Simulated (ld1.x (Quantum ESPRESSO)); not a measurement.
# A PAW potential for W, from input to tests

Task: generate the file, and judge it by its errors in other configurations, its logarithmic derivatives, its ghosts and its cutoff.

Method: ld1.x (Quantum ESPRESSO) 7.5, LDA (PW92), scalar-relativistic.

**1. Settings**

The settings as typed:

```
element                 : tungsten (W, Z = 74)
type                    : PAW
frozen core             : [Kr] 4d10 4f14
valence charge          : 14
reference configuration : 5s2 5p6 5d4 6s2 6p0
partial waves           : 5s (bound): rcut 1.55, rcutus 1.70 bohr; 6s (bound): rcut 1.55, rcutus 1.70 bohr; 5p (bound): rcut 1.95, rcutus 2.35 bohr; 6p (bound, empty): rcut 1.95, rcutus 2.35 bohr; 5d (bound): rcut 1.45, rcutus 1.65 bohr; 5d channel at 0.6 Ry: rcut 1.45, rcutus 1.65 bohr
local potential         : all-electron potential smoothed inside 1.35 bohr (lloc = -1)
core correction         : Bessel-smoothed model core inside 0.75 bohr
augmentation charge     : BESSEL, radius 1.25 bohr
```

**2. Generating the potential**

Input file W.in:

```
 &input
   title='W', zed=74., rel=1, dft='PW', iswitch=3,
   config='[Xe] 4f14 5d4 6s2 6p0',
   nld=3, rlderiv=2.55, eminld=-8.0, emaxld=5.0, deld=0.04
 /
 &inputp
   pseudotype=3, lpaw=.true., tm=.true., lloc=-1, rcloc=1.35,
   nlcc=.true., new_core_ps=.true., rcore=0.75,
   which_augfun='BESSEL', rmatch_augfun=1.25,
   file_pseudopw='W.UPF', file_wfcaegen='ae.wfc', file_wfcncgen='nc.wfc', file_beta='beta', file_chi='chi', file_wfcusgen='us.wfc'
 /
6
5S  1  0   2.00   0.00  1.55  1.70  0.0
6S  2  0   2.00   0.00  1.55  1.70  0.0
5P  2  1   6.00   0.00  1.95  2.35  0.0
6P  3  1   0.00   0.00  1.95  2.35  0.0
5D  3  2   4.00   0.00  1.45  1.65  0.0
5D  3  2   0.00   0.60  1.45  1.65  0.0
 &test
   configts(1)='5s2 5p6 5d4 6s2 6p0'
 /
```

Started as:

```sh
$ ld1.x < W.in > W.out
```

Output in W.out (without the banner and most projector matrices):

```text
     Program LD1 v.7.5
     --------------------------- All-electron run ----------------------------

     W
     scalar relativistic calculation

     atomic number is 74.00
     dft =PW   lsd =0 sic =0 latt =0  beta=0.20 tr2=1.0E-14
     Exchange-correlation= PW
                           (   1   4   0   0   0   0   0)
     mesh =1273 r(mesh) =  99.08072 a.u. xmin = -7.00 dx = 0.01250
     1 Ry =  13.60569312 eV, c = 137.03599908

     n l     nl                  e(Ry)          e(Ha)          e(eV)
     1 0     1S 1( 2.00)     -5103.7240     -2551.8620    -69439.7028
     2 0     2S 1( 2.00)      -880.9785      -440.4892    -11986.3226
     2 1     2P 1( 6.00)      -770.7235      -385.3618    -10486.2276
     3 0     3S 1( 2.00)      -202.8579      -101.4290     -2760.0225
     3 1     3P 1( 6.00)      -170.2140       -85.1070     -2315.8792
     4 0     4S 1( 2.00)       -41.7991       -20.8996      -568.7063
     4 1     4P 1( 6.00)       -31.0871       -15.5435      -422.9614
     3 2     3D 1(10.00)      -132.6099       -66.3050     -1804.2500
     5 0     5S 1( 2.00)        -5.8283        -2.9142       -79.2981
     5 1     5P 1( 6.00)        -3.1888        -1.5944       -43.3859
     4 2     4D 1(10.00)       -17.5113        -8.7557      -238.2538
     4 3     4F 1(14.00)        -2.4594        -1.2297       -33.4614
     5 2     5D 1( 4.00)        -0.3439        -0.1720        -4.6793
     6 0     6S 1( 2.00)        -0.4339        -0.2169        -5.9032
     6 1     6P 1( 0.00)        -0.1075        -0.0538        -1.4629

     final scf error:  9.5E-15 reached in  31 iterations

     Etot =  -32266.189607 Ry,  -16133.094803 Ha, -439003.874037 eV

     Ekin =   35550.584431 Ry,   17775.292216 Ha,  483690.342117 eV
     Encl =  -79801.972058 Ry,  -39900.986029 Ha,-1085761.142435 eV
     Eh   =   12611.759538 Ry,    6305.879769 Ha,  171591.730010 eV
     Exc  =    -626.561517 Ry,    -313.280759 Ha,   -8524.803730 eV

     normalization and overlap integrals

     s(1S/1S) =  1.000000  <r> =   0.0184  <r2> =    0.0005  r(max) =   0.0115
     s(2S/2S) =  1.000000  <r> =   0.0776  <r2> =    0.0071  r(max) =   0.0661
     s(2P/2P) =  1.000000  <r> =   0.0695  <r2> =    0.0059  r(max) =   0.0541
     s(3S/3S) =  1.000000  <r> =   0.2012  <r2> =    0.0463  r(max) =   0.1865
     s(3P/3P) =  1.000000  <r> =   0.2014  <r2> =    0.0470  r(max) =   0.1842
     s(4S/4S) =  1.000000  <r> =   0.4498  <r2> =    0.2284  r(max) =   0.4204
     s(4P/4P) =  1.000000  <r> =   0.4783  <r2> =    0.2603  r(max) =   0.4419
     s(3D/3D) =  1.000000  <r> =   0.1824  <r2> =    0.0390  r(max) =   0.1490
     s(5S/5S) =  1.000000  <r> =   1.0662  <r2> =    1.2782  r(max) =   0.9593
     s(5P/5P) =  1.000000  <r> =   1.2492  <r2> =    1.7719  r(max) =   1.0870
     s(4D/4D) =  1.000000  <r> =   0.5116  <r2> =    0.3034  r(max) =   0.4531
     s(4F/4F) =  1.000000  <r> =   0.6078  <r2> =    0.4644  r(max) =   0.4257
     s(5D/5D) =  1.000000  <r> =   2.0692  <r2> =    5.2456  r(max) =   1.5045
     s(6S/6S) =  1.000000  <r> =   3.1581  <r2> =   11.3922  r(max) =   2.6404
     s(6P/6P) =  1.000000  <r> =   4.7126  <r2> =   26.0015  r(max) =   3.7469

     ------------------------ End of All-electron run ------------------------

     --------------------- Generating PAW atomic setup --------------------

      Generating local potential from pseudized AE potential:
      Matching radius rcloc =   1.3500

      Local pseudo, rcloc= 1.344 Estimated cut-off energy=    13.85 Ry

      Computing core charge for nlcc:

       r > 0.76 : true rho core
      Core charge pseudized with two Bessel functions
      Integrated core pseudo-charge :  35.96
      Wfc-us  5S rcutus= 1.684  Estimated cut-off energy=    19.44 Ry
      Wfc-us  6S rcutus= 1.684  Estimated cut-off energy=    38.94 Ry
      Wfc-us  5P rcutus= 2.330  Estimated cut-off energy=    16.23 Ry
      Wfc-us  6P rcutus= 2.330  Estimated cut-off energy=    30.41 Ry
      Wfc-us  5D rcutus= 1.642  Estimated cut-off energy=    41.52 Ry
      Wfc-us  5D rcutus= 1.642  Estimated cut-off energy=    43.66 Ry

     Required augmentation: BESSEL   radius:    1.250000
     Suggested rho cutoff for augmentation:  62.25 Ry

     Estimated PAW energy = -740.574618 Ryd

     The PAW screened D coefficients
    16.67627     7.67016     0.00000     0.00000     0.00000     0.00000
     7.67016     3.38704     0.00000     0.00000     0.00000     0.00000
     0.00000     0.00000    -0.58405     2.04250     0.00000     0.00000
     0.00000     0.00000     2.04250     1.90446     0.00000     0.00000
     0.00000     0.00000     0.00000     0.00000     0.59367     0.51241
     0.00000     0.00000     0.00000     0.00000     0.51241     0.44544

     The PAW descreened D coefficients (US)
     3.28326     0.63826     0.00000     0.00000     0.00000     0.00000
     0.63826    -0.11522     0.00000     0.00000     0.00000     0.00000
     0.00000     0.00000     9.14313    -2.26548     0.00000     0.00000
     0.00000     0.00000    -2.26548    -3.80386     0.00000     0.00000
     0.00000     0.00000     0.00000     0.00000     0.23612     0.23670
     0.00000     0.00000     0.00000     0.00000     0.23670     0.23588

     ------------------- End of pseudopotential generation -------------------

     [... the all-electron block is printed once more ...]


     Computing logarithmic derivative in   2.55922
     Computing logarithmic derivative in   2.55922
     Computing the partial wave expansion
     R is outside the sphere for l=    0 j= 0.00
     R is outside the sphere for l=    0 j= 0.00
     R is outside the sphere for l=    1 j= 0.00
     R is outside the sphere for l=    1 j= 0.00
     R is outside the sphere for l=    2 j= 0.00
     R is outside the sphere for l=    2 j= 0.00

     ---------------------- Testing the pseudopotential ----------------------

     W
     scalar relativistic calculation

     atomic number is 74.00   valence charge is 14.00
     dft = SLA  PW   NOGX NOGC   lsd =0 sic =0 latt =0  beta=0.20 tr2=1.0E-14
     mesh =1273 r(mesh) =  99.08072 xmin = -7.00 dx = 0.01250

     n l     nl             e AE (Ry)        e PS (Ry)    De AE-PS (Ry)
     1 0     5S   1( 2.00)       -5.82830       -5.82885        0.00055
     2 1     5P   1( 6.00)       -3.18880       -3.18923        0.00042
     3 2     5D   1( 4.00)       -0.34392       -0.34393        0.00002
     2 0     6S   1( 2.00)       -0.43387       -0.43389        0.00001
     3 1     6P   1( 0.00)       -0.10752       -0.10742       -0.00011

     eps = 5.2E-15  iter = 17

     Etot =  -32266.189607 Ry,  -16133.094803 Ha, -439003.874037 eV
     Etotps =  -740.574608 Ry,    -370.287304 Ha,  -10076.030846 eV

     Ekin =     258.197044 Ry,     129.098522 Ha,    3512.949745 eV
     Encl =    -479.814990 Ry,    -239.907495 Ha,   -6528.215512 eV
     Ehrt =     107.599832 Ry,      53.799916 Ha,    1463.970293 eV
     Ecxc =    -626.556493 Ry,    -313.278247 Ha,   -8524.735372 eV
     (Ecc =    -151.953078 Ry,     -75.976539 Ha,   -2067.426944 eV)

     ---------------------- End of pseudopotential test ----------------------
```

Wall time 1.4 s (1 thread of Neoverse-V2, shared host). (Generation and the later configuration tests together.)

Partial waves on a coarse radial grid (AE all-electron, PS pseudo):

```
r (bohr)    6s AE    6s PS
   0.118  -0.0963  -0.1945
   0.235   0.0246  -0.3648
   0.353   0.1883  -0.4950
   0.470   0.0779  -0.5708
   0.588  -0.1136  -0.5893
   0.705  -0.2505  -0.5541
   0.822  -0.3014  -0.4756
   0.940  -0.2776  -0.3662
   1.058  -0.2028  -0.2407
   1.175  -0.1007  -0.1125
   1.292   0.0122   0.0112
   1.410   0.1254   0.1268
   1.528   0.2309   0.2314
   1.645   0.3239   0.3239
   1.763   0.4043   0.4043
   1.880   0.4707   0.4707
   1.998   0.5245   0.5245
   2.115   0.5659   0.5659
   2.232   0.5965   0.5965
   2.350   0.6180   0.6180
   2.468   0.6310   0.6310
   2.585   0.6369   0.6369
   2.702   0.6370   0.6370
   2.820   0.6319   0.6319
   2.938   0.6227   0.6227
   3.055   0.6102   0.6102
```

**3. Transferability test**

Input file W.test.in:

```
 &input
   title='W', zed=74., rel=1, dft='PW', iswitch=2,
   config='[Xe] 4f14 5d4 6s2 6p0'
 /
 &test
   file_pseudo='W.UPF', nconf=10,
   configts(1)='5s2 5p6 5d4 6s2 6p0',
   configts(2)='5s2 5p6 5d4 6s1 6p0',
   configts(3)='5s2 5p6 5d4 6s0 6p0',
   configts(4)='5s2 5p6 5d3 6s0 6p0',
   configts(5)='5s2 5p6 5d4.5 6s1.5 6p0',
   configts(6)='5s2 5p6 5d2 6s0 6p0',
   configts(7)='5s2 5p6 5d5 6s0 6p0',
   configts(8)='5s2 5p5 5d4 6s2 6p0',
   configts(9)='5s2 5p6 5d4 6s2 6p0', lsdts(9)=1,
   configts(10)='5s2 5p6 5d4 6s1 6p0', lsdts(10)=1
 /
```

Started as:

```sh
$ ld1.x < W.test.in > W.test.out
```

W.test.out, the pseudopotential blocks:

```text
     ---------------------- Testing the pseudopotential ----------------------

     W
     scalar relativistic calculation

     atomic number is 74.00   valence charge is 14.00
     dft =SLA  PW   NOGX NOGC   lsd =0 sic =0 latt =0  beta=0.20 tr2=1.0E-14
     mesh =1273 r(mesh) =  99.08072 xmin = -7.00 dx = 0.01250

     n l     nl             e AE (Ry)        e PS (Ry)    De AE-PS (Ry)
     1 0     5S   1( 2.00)       -5.82830       -5.82885        0.00055
     2 1     5P   1( 6.00)       -3.18880       -3.18923        0.00042
     3 2     5D   1( 4.00)       -0.34392       -0.34393        0.00002
     2 0     6S   1( 2.00)       -0.43387       -0.43389        0.00001
     3 1     6P   1( 0.00)       -0.10752       -0.10742       -0.00011

     eps = 5.2E-15  iter = 17

     Etot =  -32266.189607 Ry,  -16133.094803 Ha, -439003.874037 eV
     Etotps =  -740.574608 Ry,    -370.287304 Ha,  -10076.030846 eV

     Ekin =     258.197044 Ry,     129.098522 Ha,    3512.949745 eV
     Encl =    -479.814990 Ry,    -239.907495 Ha,   -6528.215512 eV
     Ehrt =     107.599832 Ry,      53.799916 Ha,    1463.970293 eV
     Ecxc =    -626.556493 Ry,    -313.278247 Ha,   -8524.735372 eV
     (Ecc =    -151.953078 Ry,     -75.976539 Ha,   -2067.426944 eV)

     ---------------------- End of pseudopotential test ----------------------

     ---------------------- Testing the pseudopotential ----------------------

     W
     [...]
     n l     nl             e AE (Ry)        e PS (Ry)    De AE-PS (Ry)
     1 0     5S   1( 2.00)       -6.38470       -6.38487        0.00016
     2 1     5P   1( 6.00)       -3.74601       -3.74621        0.00020
     3 2     5D   1( 4.00)       -0.88164       -0.88200        0.00036
     2 0     6S   1( 1.00)       -0.91714       -0.91675       -0.00039
     3 1     6P   1( 0.00)       -0.51389       -0.51508        0.00118

     eps = 2.4E-15  iter = 20

     Etot =  -32265.518907 Ry,  -16132.759454 Ha, -438994.748703 eV
     Etotps =  -739.903862 Ry,    -369.951931 Ha,  -10066.904889 eV
     dEtot_ae =       0.670700 Ry
     dEtot_ps =       0.670745 Ry,   Delta E=      -0.000046 Ry

     [...]
     ---------------------- End of pseudopotential test ----------------------

     ---------------------- Testing the pseudopotential ----------------------

     W
     [...]
     n l     nl             e AE (Ry)        e PS (Ry)    De AE-PS (Ry)
     1 0     5S   1( 2.00)       -7.01958       -7.02109        0.00151
     2 1     5P   1( 6.00)       -4.37973       -4.38162        0.00189
     3 2     5D   1( 4.00)       -1.48444       -1.48528        0.00084
     2 0     6S   1( 0.00)       -1.44326       -1.44295       -0.00031
     3 1     6P   1( 0.00)       -0.96766       -0.97095        0.00328

     eps = 3.4E-15  iter = 17

     Etot =  -32264.341576 Ry,  -16132.170788 Ha, -438978.730305 eV
     Etotps =  -738.726643 Ry,    -369.363322 Ha,  -10050.888008 eV
     dEtot_ae =       1.848030 Ry
     dEtot_ps =       1.847965 Ry,   Delta E=       0.000066 Ry

     [...]
     ---------------------- End of pseudopotential test ----------------------
```

7 tests gave no usable result (5s2 5p6 5d3 6s0 6p0; 5s2 5p6 5d4.5 6s1.5 6p0; 5s2 5p6 5d2 6s0 6p0; 5s2 5p6 5d5 6s0 6p0; others); the test run stopped with "negative rho".

Energies count from the reference configuration 5s2 5p6 5d4 6s2 6p0; the error is all-electron less pseudo.

| valence configuration | charge | ΔE all-electron (eV) | error AE − PS (meV) |
| --- | --- | --- | --- |
| 5s2 5p6 5d4 6s1 6p0 | +1 | 9.125 | -0.6 |
| 5s2 5p6 5d4 6s0 6p0 | +2 | 25.144 | +0.9 |

**4. Does it scatter like the atom?**

Taken from the files of the generation run. The phase is arctan(r·u′/u) with u = r·R, unwrapped, with energies in Ry. A pole is an energy at which the radial function vanishes at the test radius. The pseudo phase is shifted by a multiple of π to meet the all-electron one at the reference energy. Levels narrower than the energy grid can be missing from the poles. Left out: p, where the overlap operator is not positive , so their phases aren't trusted. The last column is the largest difference on the grid between −1 and +1 Ry.

| channel | radius (bohr) | reference (Ry) | poles AE | poles PS | energies with phases within 0.05 rad (Ry) | largest difference near zero (rad) |
| --- | --- | --- | --- | --- | --- | --- |
| s | 2.56 | -0.43 | -5.80, 2.52 | -5.80, 2.42, 3.06 | below 2.8 | 0.000 |
| d | 2.56 | -0.34 | 0.36 | 0.36 | the whole range | 0.000 |

Phases (rad) along the scan:

```
E (Ry)    s AE    s PS    d AE    d PS
 -8.00   1.418   1.418   1.431   1.431
 -7.52   1.411   1.411   1.426   1.426
 -7.04   1.403   1.403   1.421   1.421
 -6.56   1.390   1.390   1.415   1.415
 -6.08   1.353   1.353   1.409   1.409
 -5.60  -1.716  -1.716   1.401   1.401
 -5.12  -1.752  -1.752   1.393   1.393
 -4.64  -1.770  -1.770   1.383   1.383
 -4.16  -1.787  -1.787   1.371   1.371
 -3.68  -1.808  -1.808   1.357   1.357
 -3.20  -1.834  -1.834   1.338   1.338
 -2.72  -1.868  -1.868   1.314   1.314
 -2.24  -1.917  -1.917   1.278   1.278
 -1.76  -1.994  -1.994   1.220   1.220
 -1.28  -2.132  -2.132   1.101   1.101
 -0.80  -2.439  -2.439   0.692   0.692
 -0.32  -3.206  -3.207  -0.965  -0.965
  0.16  -4.035  -4.035  -1.492  -1.492
  0.64  -4.379  -4.379  -1.643  -1.643
  1.12  -4.531  -4.532  -1.734  -1.734
  1.60  -4.617  -4.618  -1.821  -1.821
  2.08  -4.673  -4.677  -1.933  -1.934
  2.56  -4.716  -4.729  -2.131  -2.133
  3.04  -4.751  -7.849  -2.603  -2.609
  3.52  -4.784  -7.908  -3.563  -3.575
  4.00  -4.817  -7.942  -4.162  -4.169
  4.48  -4.853  -7.975  -4.396  -4.400
  4.96  -4.898  -8.013  -4.511  -4.514
```

**5. Plane-wave convergence, by spherical Bessel functions**

This step uses the generator's waves and projectors in a separate script. Basis: spherical Bessel functions vanishing at 20 bohr, q² up to the cutoff; potential fixed at the reference.

No cutoffs are read. The overlap operator is not positive in p (lowest eigenvalue -0.433), so the test is not defined there. The ghost test is not conclusive.

**6. Outcome**

| quantity | value |
| --- | --- |
| cutoffs | not determined |
| bound ghosts | not determined |
| largest test error (AE − PS) | +0.9 meV, for 5s2 5p6 5d4 6s0 6p0 (7 tests unsolved) |
| largest phase difference near zero energy, channels read | 0.000 rad |
| lowest eigenvalue of the overlap (Bessel basis) | -0.433 (p) |

**Reading.** The overlap operator is not positive definite in p, so a plane-wave run would break down once the basis is large enough. The worst test, 5s2 5p6 5d4 6s0 6p0, is off by 0.9 meV on 25.1 eV; by total energies transferability rates as very good where solved. The test run broke off, so the later configurations were never tried; the verdict rests on few tests. No cutoffs are read. Ghosts could not be judged. Near zero energy the phases of the channels with partial waves that could be evaluated agree within 0.001 rad. Note that the frozen 4f shell (-33 eV) lies no deeper than the valence 5s shell (-79 eV). These are tests on the free atom; a crystal test is still owed.
